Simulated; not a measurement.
# 96-atom supercell of wurtzite AlN with displaced atoms

Wanted: forces and gap of one displaced snapshot at several levels (PBEsol, HSE06 and r²SCAN).

Method: density functional theory, PAW datasets, plane waves.

### Step 1. The starting cell

96 atoms (48 Al, 48 N); a = 9.341 Å, b = 10.787 Å, c = 9.967 Å, α = 90.00°, β = 90.00°, γ = 90.00°. All atoms were shaken off their sites by about 0.04 Å along each axis.

Steps to follow: (2) PBEsol single point at the single k point (¼, ¼, ¼), on 7 threads; (3) HSE06 single point at the single k point (¼, ¼, ¼), on 7 threads; (4) r²SCAN single point at the single k point (¼, ¼, ¼), on 7 threads.

### Step 2. PBEsol on the given atoms

Input file in.yaml:

```yaml
crystal:
  lattice:
    - [9.341448, 0.000000, 0.000000]
    - [0.000000, 10.786575, 0.000000]
    - [0.000000, 0.000000, 9.967057]
  atoms:
    - { symbol: Al, position: [0.170303, 0.080834, 0.249152] }
    - { symbol: Al, position: [0.161808, 0.083848, 0.753648] }
    - { symbol: Al, position: [0.005276, 0.334846, 0.252093] }
    - { symbol: Al, position: [0.002384, 0.333278, 0.751354] }
    - { symbol: Al, position: [0.498063, 0.089251, 0.256070] }
    - { symbol: Al, position: [0.500692, 0.087596, 0.741049] }
    - { symbol: Al, position: [0.339254, 0.330521, 0.244339] }
    - { symbol: Al, position: [0.332908, 0.337244, 0.747858] }
    - { symbol: Al, position: [0.162082, 0.582728, 0.247218] }
    - { symbol: Al, position: [0.162613, 0.585130, 0.739353] }
    - { symbol: Al, position: [0.998870, 0.830700, 0.248777] }
    - { symbol: Al, position: [0.995835, 0.824287, 0.741079] }
    - { symbol: Al, position: [0.840533, 0.086561, 0.251784] }
    - { symbol: Al, position: [0.832440, 0.083494, 0.747623] }
    - { symbol: Al, position: [0.670584, 0.332314, 0.247103] }
    - { symbol: Al, position: [0.668766, 0.331776, 0.746241] }
    - { symbol: Al, position: [0.499639, 0.584203, 0.251981] }
    - { symbol: Al, position: [0.492676, 0.583367, 0.753425] }
    - { symbol: Al, position: [0.336308, 0.832455, 0.254543] }
    - { symbol: Al, position: [0.324971, 0.825353, 0.747358] }
    - { symbol: Al, position: [0.836940, 0.585461, 0.247408] }
    - { symbol: Al, position: [0.832609, 0.580357, 0.746873] }
    - { symbol: Al, position: [0.665238, 0.831261, 0.251502] }
    - { symbol: Al, position: [0.666242, 0.836587, 0.744185] }
    - { symbol: Al, position: [0.006429, 0.173180, 0.508321] }
    - { symbol: Al, position: [0.002202, 0.165908, 0.992989] }
    - { symbol: Al, position: [0.332279, 0.163562, 0.499785] }
    - { symbol: Al, position: [0.330976, 0.170072, 0.994856] }
    - { symbol: Al, position: [0.171036, 0.417291, 0.502418] }
    - { symbol: Al, position: [0.168479, 0.418720, 0.001645] }
    - { symbol: Al, position: [0.995946, 0.664526, 0.498638] }
    - { symbol: Al, position: [0.000328, 0.666955, 0.998906] }
    - { symbol: Al, position: [0.662473, 0.162473, 0.497057] }
    - { symbol: Al, position: [0.671165, 0.165331, 0.997374] }
    - { symbol: Al, position: [0.502307, 0.408193, 0.496591] }
    - { symbol: Al, position: [0.498498, 0.415598, 0.000877] }
    - { symbol: Al, position: [0.336778, 0.658675, 0.495579] }
    - { symbol: Al, position: [0.337200, 0.667574, 0.003717] }
    - { symbol: Al, position: [0.175083, 0.915968, 0.499650] }
    - { symbol: Al, position: [0.168491, 0.922021, 0.001495] }
    - { symbol: Al, position: [0.839993, 0.414835, 0.504595] }
    - { symbol: Al, position: [0.835447, 0.420979, 0.003074] }
    - { symbol: Al, position: [0.664162, 0.664152, 0.498181] }
    - { symbol: Al, position: [0.665761, 0.669547, 0.993332] }
    - { symbol: Al, position: [0.494761, 0.915814, 0.498702] }
    - { symbol: Al, position: [0.495766, 0.913244, 0.998658] }
    - { symbol: Al, position: [0.831128, 0.917347, 0.504563] }
    - { symbol: Al, position: [0.837341, 0.918674, 0.998382] }
    - { symbol: N, position: [0.999104, 0.166698, 0.182381] }
    - { symbol: N, position: [0.007764, 0.164908, 0.692310] }
    - { symbol: N, position: [0.340255, 0.166158, 0.196942] }
    - { symbol: N, position: [0.333308, 0.164873, 0.691069] }
    - { symbol: N, position: [0.162531, 0.420675, 0.192472] }
    - { symbol: N, position: [0.168852, 0.420819, 0.686610] }
    - { symbol: N, position: [0.003360, 0.668384, 0.189715] }
    - { symbol: N, position: [0.002915, 0.667509, 0.689903] }
    - { symbol: N, position: [0.664019, 0.167986, 0.189210] }
    - { symbol: N, position: [0.664737, 0.164844, 0.682582] }
    - { symbol: N, position: [0.508639, 0.414715, 0.179747] }
    - { symbol: N, position: [0.505429, 0.414196, 0.686856] }
    - { symbol: N, position: [0.328173, 0.669882, 0.187896] }
    - { symbol: N, position: [0.334624, 0.669682, 0.687156] }
    - { symbol: N, position: [0.169722, 0.918573, 0.198504] }
    - { symbol: N, position: [0.173479, 0.913015, 0.686548] }
    - { symbol: N, position: [0.836909, 0.415916, 0.188384] }
    - { symbol: N, position: [0.837290, 0.414415, 0.683761] }
    - { symbol: N, position: [0.666175, 0.669113, 0.189252] }
    - { symbol: N, position: [0.666366, 0.665399, 0.687087] }
    - { symbol: N, position: [0.496197, 0.914850, 0.187102] }
    - { symbol: N, position: [0.500670, 0.910666, 0.690421] }
    - { symbol: N, position: [0.828458, 0.919340, 0.186154] }
    - { symbol: N, position: [0.839093, 0.907011, 0.694057] }
    - { symbol: N, position: [0.166120, 0.082837, 0.437659] }
    - { symbol: N, position: [0.173755, 0.082982, 0.933152] }
    - { symbol: N, position: [0.999769, 0.334438, 0.445975] }
    - { symbol: N, position: [0.000789, 0.333412, 0.942847] }
    - { symbol: N, position: [0.493783, 0.080391, 0.437802] }
    - { symbol: N, position: [0.492367, 0.079081, 0.939862] }
    - { symbol: N, position: [0.336802, 0.335010, 0.439745] }
    - { symbol: N, position: [0.340480, 0.334019, 0.937064] }
    - { symbol: N, position: [0.164528, 0.579830, 0.435753] }
    - { symbol: N, position: [0.176430, 0.580160, 0.938291] }
    - { symbol: N, position: [0.997000, 0.829179, 0.440608] }
    - { symbol: N, position: [0.995023, 0.827678, 0.933795] }
    - { symbol: N, position: [0.826845, 0.085439, 0.441396] }
    - { symbol: N, position: [0.837184, 0.085945, 0.937512] }
    - { symbol: N, position: [0.669103, 0.332204, 0.439599] }
    - { symbol: N, position: [0.663625, 0.336986, 0.942240] }
    - { symbol: N, position: [0.506221, 0.585057, 0.446158] }
    - { symbol: N, position: [0.492527, 0.592683, 0.942342] }
    - { symbol: N, position: [0.330104, 0.832825, 0.441407] }
    - { symbol: N, position: [0.330569, 0.837753, 0.942612] }
    - { symbol: N, position: [0.835808, 0.576384, 0.432057] }
    - { symbol: N, position: [0.829026, 0.581254, 0.939091] }
    - { symbol: N, position: [0.661560, 0.835184, 0.437528] }
    - { symbol: N, position: [0.658543, 0.839856, 0.935911] }
  symmetry: { detect: false }
kpoints:
  mp_grid: { grid: [1, 1, 1], shift: [0.25, 0.25, 0.25] }
hamiltonian:
  xc: pbesol
scf:
  occupations: { method: fermi_dirac, width: 0.01 }
output:
  forces: true
  eigenvalues: true
  stress: true
  populations: true
  eigenstates: { kpoints: [[0.25, 0.25, 0.25]], e_range: [-6.0, 6.0], localisation: true }
```

Only the run's report was kept, not its log:

| item | value |
| --- | --- |
| plane waves | 19611 |
| k points | 1 |
| bands | 288 |
| electrons | 384 |
| SCF iterations | 8 |
| free energy (eV) | -43481.4967 |
| E at zero smearing (eV) | -43481.4967 |
| Fermi energy (eV) | 9.400 |
| largest force (eV/Å) | 3.080 on atom 2 |
| pressure (GPa) | 1.33 |

Wall time 28 s (7 threads, shared host); peak memory 2.5 GiB.

Top filled level 7.024 eV, lowest empty level 11.775 eV: 4.75 eV apart at the single k point (¼, ¼, ¼).

The states next to the gap (eigenstates.tsv), from the top filled level:

| level (eV) | spin | filling | atoms sharing it | main element | its share | largest atom |
| --- | --- | --- | --- | --- | --- | --- |
| -0.33 | both | 2.00 | 33.4 | N | 0.85 | – |
| -0.29 | both | 2.00 | 30.7 | N | 0.85 | N96 (0.11) |
| -0.17 | both | 2.00 | 26.7 | N | 0.85 | N78 (0.11) |
| -0.09 | both | 2.00 | 29.8 | N | 0.86 | N78 (0.11) |
| 0.00 | both | 2.00 | 19.6 | N | 0.86 | N70 (0.13) |
| 4.75 | both | 0.00 | 87.8 | N | 0.59 | – |
| 4.96 | both | 0.00 | 76.0 | Al | 0.58 | – |
| 5.04 | both | 0.00 | 78.8 | Al | 0.57 | – |

Forces on the displaced atoms, rms: Al 1.60, N 1.68 eV/Å; the largest is 3.08 eV/Å.

### Step 3. HSE06 on the same atoms

in.yaml: that of step 2 with these lines changed.

```diff
@@ -106,3 +106,3 @@
 hamiltonian:
-  xc: pbesol
+  xc: hse06
 scf:
@@ -112,3 +112,2 @@
   eigenvalues: true
-  stress: true
   populations: true
```

From the report of the run (the log itself wasn't saved):

| item | value |
| --- | --- |
| plane waves | 19611 |
| k points | 1 |
| bands | 288 |
| electrons | 384 |
| SCF iterations | 14 |
| outer exchange loops | 2 |
| free energy (eV) | -44381.4820 |
| E at zero smearing (eV) | -44381.4820 |
| Fermi energy (eV) | 9.313 |
| largest force (eV/Å) | 3.182 on atom 2 |

Wall time 4.5 min (7 threads, shared host); peak memory 5.2 GiB.

At the single k point (¼, ¼, ¼) the filled levels end at 6.210 eV and the empty ones begin at 12.416 eV, a spacing of 6.21 eV.

The states next to the gap (eigenstates.tsv), from the top filled level:

| level (eV) | spin | filling | atoms sharing it | main element | its share | largest atom |
| --- | --- | --- | --- | --- | --- | --- |
| -0.36 | both | 2.00 | 31.8 | N | 0.85 | – |
| -0.31 | both | 2.00 | 29.6 | N | 0.85 | N96 (0.12) |
| -0.19 | both | 2.00 | 27.4 | N | 0.85 | N78 (0.11) |
| -0.11 | both | 2.00 | 29.2 | N | 0.86 | N78 (0.11) |
| 0.00 | both | 2.00 | 18.9 | N | 0.86 | N70 (0.13) |
| 6.21 | both | 0.00 | 88.0 | N | 0.57 | – |
| 6.42 | both | 0.00 | 74.2 | Al | 0.58 | – |
| 6.49 | both | 0.00 | 77.6 | Al | 0.58 | – |

Forces on the displaced atoms, rms: Al 1.65, N 1.76 eV/Å; the largest is 3.18 eV/Å.

Against PBEsol, the force components have a slope of 1.039 and differ by 0.046 eV/Å rms.

### Step 4. r²SCAN on the same atoms

in.yaml: that of step 3 with these lines changed.

```diff
@@ -106,3 +106,3 @@
 hamiltonian:
-  xc: hse06
+  xc: r2scan
 scf:
```

The log of this run was not kept. Its report gave:

| item | value |
| --- | --- |
| plane waves | 25509 |
| k points | 1 |
| bands | 288 |
| electrons | 384 |
| SCF iterations | 8 |
| free energy (eV) | -44562.5640 |
| E at zero smearing (eV) | -44562.5640 |
| Fermi energy (eV) | 9.609 |
| largest force (eV/Å) | 3.177 on atom 2 |

Run time: 49 s. Hardware: 7 threads, shared host; peak memory 4 GiB.

Spacing of the frontier levels at the single k point (¼, ¼, ¼): 5.45 eV (6.885 to 12.332 eV).

The states next to the gap (eigenstates.tsv), from the top filled level:

| level (eV) | spin | filling | atoms sharing it | main element | its share | largest atom |
| --- | --- | --- | --- | --- | --- | --- |
| -0.35 | both | 2.00 | 30.8 | N | 0.85 | – |
| -0.30 | both | 2.00 | 28.1 | N | 0.85 | N96 (0.12) |
| -0.18 | both | 2.00 | 25.6 | N | 0.85 | N78 (0.11) |
| -0.11 | both | 2.00 | 27.6 | N | 0.86 | N78 (0.12) |
| 0.00 | both | 2.00 | 17.8 | N | 0.86 | N70 (0.14) |
| 5.45 | both | 0.00 | 88.6 | N | 0.57 | – |
| 5.73 | both | 0.00 | 73.2 | Al | 0.58 | – |
| 5.80 | both | 0.00 | 77.7 | Al | 0.58 | – |

Forces on the displaced atoms, rms: Al 1.65, N 1.75 eV/Å; the largest is 3.18 eV/Å.

Against PBEsol, the force components have a slope of 1.038 and differ by 0.045 eV/Å rms.

### Step 5. Summary of results

| level | time | top filled to lowest empty (eV) | pressure (GPa) | force change (eV/Å rms) |
| --- | --- | --- | --- | --- |
| PBEsol | 28 s (7 CPU threads) | 4.75 | 1.33 | 0 |
| HSE06 | 4.5 min (7 CPU threads) | 6.21 | - | 0.046 |
| r²SCAN | 49 s (7 CPU threads) | 5.45 | - | 0.045 |

At the same k points, PBEsol gives a spacing 1.45 eV smaller and r²SCAN gives a spacing 0.76 eV smaller than the 6.21 eV of HSE06. The HSE06 single point took about 9.6 times as long as the PBEsol one on the same kind of device. HSE06 forces are 4 % stiffer than those of PBEsol by the slope, and differ by 0.05 eV/Å rms. With one k point the spacing samples only the states that fold onto it, so it can exceed the gap over the zone.
